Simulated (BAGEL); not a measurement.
# CASPT2(13,10)/6-31G(d) (density fitting with qzvpp-jkfit, spherical functions) run of GeH2Cl (SMILES [Cl][GeH2])

What is the vertical ionisation energy of GeH2Cl at CASPT2(13,10)/6-31G* (density fitting with qzvpp-jkfit, spherical functions)? 

The calculation is run with BAGEL 1.2.2.

2 further runs of the same task are left out: 2 that didn't finish.

## 1. Starting point

GeH2Cl has 4 atoms, charge 0, and is taken as a doublet. SMILES: `[Cl][GeH2]`. The coordinates come from a PBE0-D4/def2-TZVP relaxation.

Bond lengths: Cl1–Ge2 2.156 Å, Ge2–H3 1.546 Å, Ge2–H4 1.546 Å. Angles: Cl1–Ge2–H3 106.8°, Cl1–Ge2–H4 106.8°, H3–Ge2–H4 112.3°.

## 2. A single-point energy at CASPT2(13,10)/6-31G(d) (density fitting with qzvpp-jkfit, spherical functions)

The input, input.json:

```json
{ "bagel": [

{
  "title": "molecule",
  "basis": "6-31gs.json",
  "df_basis": "qzvpp-jkfit",
  "angstrom": true,
  "geometry": [
    { "atom": "Cl", "xyz": [   -1.562900,    0.305200,    0.993500 ] },
    { "atom": "Ge", "xyz": [    0.106700,   -0.451100,   -0.141600 ] },
    { "atom": "H", "xyz": [    0.072700,    0.259600,   -1.514200 ] },
    { "atom": "H", "xyz": [    1.383400,   -0.113700,    0.662300 ] }
  ]
},
{
  "title": "hf",
  "charge": 1
},
{
  "title": "casscf",
  "nstate": 1,
  "nact": 10,
  "nclosed": 19,
  "nspin": 1,
  "maxiter": 200,
  "natocc": true
},
{
  "title": "print",
  "file": "orbitals.molden",
  "orbitals": true
},
{
  "title": "smith",
  "method": "caspt2",
  "ms": true,
  "xms": true,
  "sssr": true,
  "shift": 0.0,
  "ncore": 14
}

]}
```

The basis set 6-31G* is read from a file made from the Basis Set Exchange's data (not shown).

Launch:

```
$ BAGEL_NUM_THREADS=1 BAGEL input.json > input.out
```

Output:

```text
* using 1 threads per process

  ===============================================================
  ===============================================================

  *** Geometry ***

  { "atom" : "Cl", "xyz" : [     -2.953453,      0.576744,      1.877443 ] },
  { "atom" : "Ge", "xyz" : [      0.201634,     -0.852455,     -0.267585 ] },
  { "atom" : "H", "xyz" : [      0.137383,      0.490573,     -2.861423 ] },
  { "atom" : "H", "xyz" : [      2.614247,     -0.214862,      1.251566 ] },

  Number of auxiliary basis functions:      430

  Since a DF basis is specified, we compute 2- and 3-index integrals:
    o Being stored without compression. Storage requirement is 0.010 GB

  Number of basis functions:       54
  Number of electrons      :       51

    * METHOD: MOLECULE                             0.17

  *** RHF ***

  === Nuclear Repulsion ===
   161.6472762639

      * DIIS with orbital gradients will be used.

  === RHF iteration (6-31gs.json) ===
      0      -2535.32185039          0.01185330           0.04
      1      -2535.38458036          0.00690597           0.03
      2      -2535.39912961          0.00116798           0.03
      3      -2535.39981486          0.00042539           0.03
      4      -2535.39990394          0.00013805           0.03
      5      -2535.39992496          0.00005663           0.03
      6      -2535.39992894          0.00002136           0.03
      7      -2535.39992956          0.00000518           0.03
      8      -2535.39992959          0.00000186           0.04
      9      -2535.39992959          0.00000062           0.03
     10      -2535.39992959          0.00000024           0.03
     11      -2535.39992959          0.00000010           0.03
     12      -2535.39992959          0.00000003           0.03
     13      -2535.39992959          0.00000001           0.04
     14      -2535.39992959          0.00000000           0.03
    * SCF iteration converged.

    * Permanent dipole moment:
           (   -1.212792,     0.841330,     0.874585) a.u.

    * METHOD: HF                                   0.69

  ---------------------------
      CASSCF calculation
  ---------------------------

    * nstate   :      1
    * nclosed  :     19
    * nact     :     10
    * nvirt    :     25
  === CASSCF iteration (6-31gs.json) ===

    * Using the second-order algorithm

      0  0     -2535.72128631     1.08e-02      0.46

      1  0     -2535.75327077     1.81e-03      0.47

      2  0     -2535.76634402     4.78e-04      0.47

      3  0     -2535.76796170     2.82e-04      0.48

      4  0     -2535.76824098     1.67e-04      0.46

      5  0     -2535.76833439     9.62e-05      0.47

      6  0     -2535.76837492     5.96e-05      0.46

      7  0     -2535.76839392     3.91e-05      0.46

      8  0     -2535.76840293     2.64e-05      0.47

      9  0     -2535.76840716     1.79e-05      0.46

     10  0     -2535.76840914     1.22e-05      0.45

     11  0     -2535.76841005     8.28e-06      0.47

     12  0     -2535.76841047     5.62e-06      0.46

     13  0     -2535.76841066     3.80e-06      0.46

     14  0     -2535.76841075     2.57e-06      0.46

     15  0     -2535.76841079     1.73e-06      0.46

     16  0     -2535.76841081     1.17e-06      0.46

     17  0     -2535.76841081     7.88e-07      0.46

     18  0     -2535.76841082     5.31e-07      0.46

     19  0     -2535.76841082     3.58e-07      0.47

     20  0     -2535.76841082     2.41e-07      0.47

     21  0     -2535.76841082     1.62e-07      0.46

     22  0     -2535.76841082     1.09e-07      0.47

     23  0     -2535.76841082     7.34e-08      0.47

     24  0     -2535.76841082     4.94e-08      0.44

     25  0     -2535.76841082     3.32e-08      0.44

     26  0     -2535.76841082     2.24e-08      0.45

     27  0     -2535.76841082     1.51e-08      0.45

     28  0     -2535.76841082     1.01e-08      0.43

     29  0     -2535.76841082     6.83e-09      0.44

    * Second-order optimization converged. *

     guess   0:   closed 111111....           open ......1...

  === FCI iteration ===

      0  0     -2535.72104193     1.57e-03      0.01
      1  0     -2535.76561978     4.54e-04      0.01
      2  0     -2535.76815150     1.45e-04      0.01
      3  0     -2535.76838877     4.09e-05      0.01
      4  0     -2535.76840819     1.36e-05      0.01
      5  0     -2535.76841053     4.56e-06      0.01
      6  0     -2535.76841078     1.68e-06      0.01
      7  0     -2535.76841082     6.94e-07      0.01
      8  0     -2535.76841082     2.25e-07      0.01
      9  0     -2535.76841082     7.25e-08      0.02
     10  0     -2535.76841082     2.49e-08      0.01
     11  0     -2535.76841082     7.55e-09      0.01
     12  0     -2535.76841082     2.18e-09      0.01
     13  0     -2535.76841082     6.41e-10      0.01
     14  0     -2535.76841082     1.86e-10      0.01
     15  0 *   -2535.76841082     6.18e-11      0.01

     * ci vector, state   0, <S^2> = 0.7500
       222222a...    -0.9810901336
       22222.a2..    -0.0577298598
       22222.a.2.    -0.0542474153

    * METHOD: CASSCF                              14.10

    * METHOD: PRINT                                0.01

  === SMITH program ===

    * freezing 14 orbitals

    * Approximate memory requirement for SMITH calulation per MPI process:
      o Storage requirement for T-amplitude, lambda, and residual is 0.00 GB
      o Storage requirement for MO integrals is 0.00 GB
    * Calculating and saving rdm4f

    * Zeroth order energy : state  0       -7.5608054576

    * CASPT2 iteration is performed using redundant basis

      ---- iteration ----

        0    -0.32417443     0.00682140      0.28
        1    -0.32545529     0.00086257      0.27
        2    -0.32549521     0.00013120      0.28
        3    -0.32549584     0.00001818      0.28
        4    -0.32549587     0.00000339      0.28
        5    -0.32549587     0.00000048      0.28

      -------------------

    * CASPT2 energy : state  0    -2536.0939066896
        reference weight              0.9219809417

    * METHOD: SMITH                               11.31

  ===============================================================
```

It took 26 s on 1 thread of Arm Neoverse V1, shared host; peak memory 3 GiB.

## 3. The singlet cation, same level

The input, caspt2.json:

```json
{ "bagel" : [

{
  "title" : "molecule",
  "basis" : "6-31gs.json",
  "df_basis" : "qzvpp-jkfit",
  "angstrom" : true,
  "geometry" : [
    { "atom" : "Cl", "xyz" : [   -1.562900,    0.305200,    0.993500 ] },
    { "atom" : "Ge", "xyz" : [    0.106700,   -0.451100,   -0.141600 ] },
    { "atom" : "H", "xyz" : [    0.072700,    0.259600,   -1.514200 ] },
    { "atom" : "H", "xyz" : [    1.383400,   -0.113700,    0.662300 ] }
  ]
},
{
  "title" : "hf",
  "charge" : 1
},
{
  "title" : "casscf",
  "nstate" : 1,
  "nact" : 10,
  "nclosed" : 19,
  "charge" : 1,
  "maxiter" : 200,
  "natocc" : true
},
{
  "title" : "print",
  "file" : "orbitals.molden",
  "orbitals" : true
},
{
  "title" : "smith",
  "method" : "caspt2",
  "ms" : true,
  "xms" : true,
  "sssr" : true,
  "shift" : 0.0,
  "ncore" : 14
}

]}
```

The basis set 6-31G* is read from a file made from the Basis Set Exchange's data (not shown).

Launch:

```
$ BAGEL_NUM_THREADS=1 BAGEL caspt2.json > caspt2.out
```

Output:

```text
* using 1 threads per process

  ===============================================================
  ===============================================================

  *** Geometry ***

  { "atom" : "Cl", "xyz" : [     -2.953453,      0.576744,      1.877443 ] },
  { "atom" : "Ge", "xyz" : [      0.201634,     -0.852455,     -0.267585 ] },
  { "atom" : "H", "xyz" : [      0.137383,      0.490573,     -2.861423 ] },
  { "atom" : "H", "xyz" : [      2.614247,     -0.214862,      1.251566 ] },

  Number of auxiliary basis functions:      430

  Since a DF basis is specified, we compute 2- and 3-index integrals:
    o Being stored without compression. Storage requirement is 0.010 GB

  Number of basis functions:       54
  Number of electrons      :       51

    * METHOD: MOLECULE                             0.18

  *** RHF ***

  === Nuclear Repulsion ===
   161.6472762639

      * DIIS with orbital gradients will be used.

  === RHF iteration (6-31gs.json) ===
      0      -2535.32185039          0.01185330           0.04
      1      -2535.38458036          0.00690597           0.03
      2      -2535.39912961          0.00116798           0.03
      3      -2535.39981486          0.00042539           0.03
      4      -2535.39990394          0.00013805           0.03
      5      -2535.39992496          0.00005663           0.03
      6      -2535.39992894          0.00002136           0.03
      7      -2535.39992956          0.00000518           0.04
      8      -2535.39992959          0.00000186           0.03
      9      -2535.39992959          0.00000062           0.03
     10      -2535.39992959          0.00000024           0.04
     11      -2535.39992959          0.00000010           0.03
     12      -2535.39992959          0.00000003           0.03
     13      -2535.39992959          0.00000001           0.03
     14      -2535.39992959          0.00000000           0.03
    * SCF iteration converged.

    * Permanent dipole moment:
           (   -1.212792,     0.841330,     0.874585) a.u.

    * METHOD: HF                                   0.68

  ---------------------------
      CASSCF calculation
  ---------------------------

    * nstate   :      1
    * nclosed  :     19
    * nact     :     10
    * nvirt    :     25
  === CASSCF iteration (6-31gs.json) ===

    * Using the second-order algorithm

      0  0     -2535.42801644     3.04e-03      0.87

      1  0     -2535.46441065     1.97e-03      1.17

      2  0     -2535.47436269     4.64e-04      1.14

      3  0     -2535.47538311     2.15e-04      1.17

      4  0     -2535.47555009     1.57e-04      1.12

      5  0     -2535.47560835     1.13e-04      1.10

      6  0     -2535.47563322     8.09e-05      1.09

      7  0     -2535.47564483     5.78e-05      1.05

      8  0     -2535.47565051     4.15e-05      1.09

      9  0     -2535.47565338     2.99e-05      1.07

     10  0     -2535.47565485     2.16e-05      1.05

     11  0     -2535.47565562     1.57e-05      1.06

     12  0     -2535.47565602     1.14e-05      1.06

     13  0     -2535.47565623     8.26e-06      1.08

     14  0     -2535.47565634     6.01e-06      1.08

     15  0     -2535.47565640     4.37e-06      1.06

     16  0     -2535.47565643     3.19e-06      1.05

     17  0     -2535.47565645     2.32e-06      1.05

     18  0     -2535.47565645     1.69e-06      1.03

     19  0     -2535.47565646     1.23e-06      1.05

     20  0     -2535.47565646     8.99e-07      1.05

     21  0     -2535.47565646     6.55e-07      1.07

     22  0     -2535.47565646     4.78e-07      1.07

     23  0     -2535.47565646     3.48e-07      1.07

     24  0     -2535.47565646     2.54e-07      1.06

     25  0     -2535.47565646     1.85e-07      1.05

     26  0     -2535.47565646     1.35e-07      1.05

     27  0     -2535.47565646     9.84e-08      1.05

     28  0     -2535.47565646     7.17e-08      1.05

     29  0     -2535.47565646     5.23e-08      1.04

     30  0     -2535.47565646     3.81e-08      1.05

     31  0     -2535.47565646     2.78e-08      1.05

     32  0     -2535.47565646     2.03e-08      1.06

     33  0     -2535.47565646     1.48e-08      1.05

     34  0     -2535.47565646     1.08e-08      1.04

     35  0     -2535.47565646     7.85e-09      1.06

    * Second-order optimization converged. *

     guess   0:   closed 111111....           open ..........

  === FCI iteration ===

      0  0     -2535.39661827     1.49e-03      0.04
      1  0     -2535.46755097     5.73e-04      0.04
      2  0     -2535.47466104     2.04e-04      0.04
      3  0     -2535.47551390     7.25e-05      0.04
      4  0     -2535.47562898     3.17e-05      0.04
      5  0     -2535.47565105     1.46e-05      0.04
      6  0     -2535.47565544     6.21e-06      0.04
      7  0     -2535.47565626     2.96e-06      0.04
      8  0     -2535.47565643     1.27e-06      0.04
      9  0     -2535.47565646     4.86e-07      0.04
     10  0     -2535.47565646     1.75e-07      0.04
     11  0     -2535.47565646     5.06e-08      0.04
     12  0     -2535.47565646     1.70e-08      0.04
     13  0     -2535.47565646     5.77e-09      0.05
     14  0     -2535.47565646     2.08e-09      0.05
     15  0     -2535.47565646     7.52e-10      0.05
     16  0     -2535.47565646     2.66e-10      0.05
     17  0 *   -2535.47565646     8.78e-11      0.04

     * ci vector, state   0, <S^2> = -0.0000
       222222....     0.9653363409
       22222.2...    -0.0836244782
       2222.22...    -0.0791712225
       2222.2..2.    -0.0554554733

    * METHOD: CASSCF                              39.26

    * METHOD: PRINT                                0.01

  === SMITH program ===

    * freezing 14 orbitals

    * Approximate memory requirement for SMITH calulation per MPI process:
      o Storage requirement for T-amplitude, lambda, and residual is 0.00 GB
      o Storage requirement for MO integrals is 0.00 GB
    * Calculating and saving rdm4f

    * Zeroth order energy : state  0      -10.2159720819

    * CASPT2 iteration is performed using redundant basis

      ---- iteration ----

        0    -0.30194427     0.00677529      0.27
        1    -0.30312275     0.00078450      0.27
        2    -0.30314982     0.00009185      0.27
        3    -0.30315008     0.00001188      0.28
        4    -0.30315008     0.00000153      0.28
        5    -0.30315008     0.00000021      0.28

      -------------------

    * CASPT2 energy : state  0    -2535.7788065468
        reference weight              0.9316754283

    * METHOD: SMITH                               14.08

  ===============================================================
```

Run time: 54 s. Hardware: 1 thread of Arm Neoverse V1, shared host; peak memory 5.1 GiB.

## 4. Results

Level: CASPT2(13,10)/6-31G* (density fitting with qzvpp-jkfit, spherical functions), 14 core orbitals frozen.

| quantity | value |
| --- | --- |
| doublet GeH2Cl: total energy | -2536.09391 Eh |
| singlet cation: total energy | -2535.77881 Eh |
| vertical ionisation energy (to the singlet cation) | 8.574 eV |

What this shows: The vertical ionisation energy comes to 8.57 eV (827 kJ/mol). Only the singlet of the ionised species was computed; a triplet could lie lower.
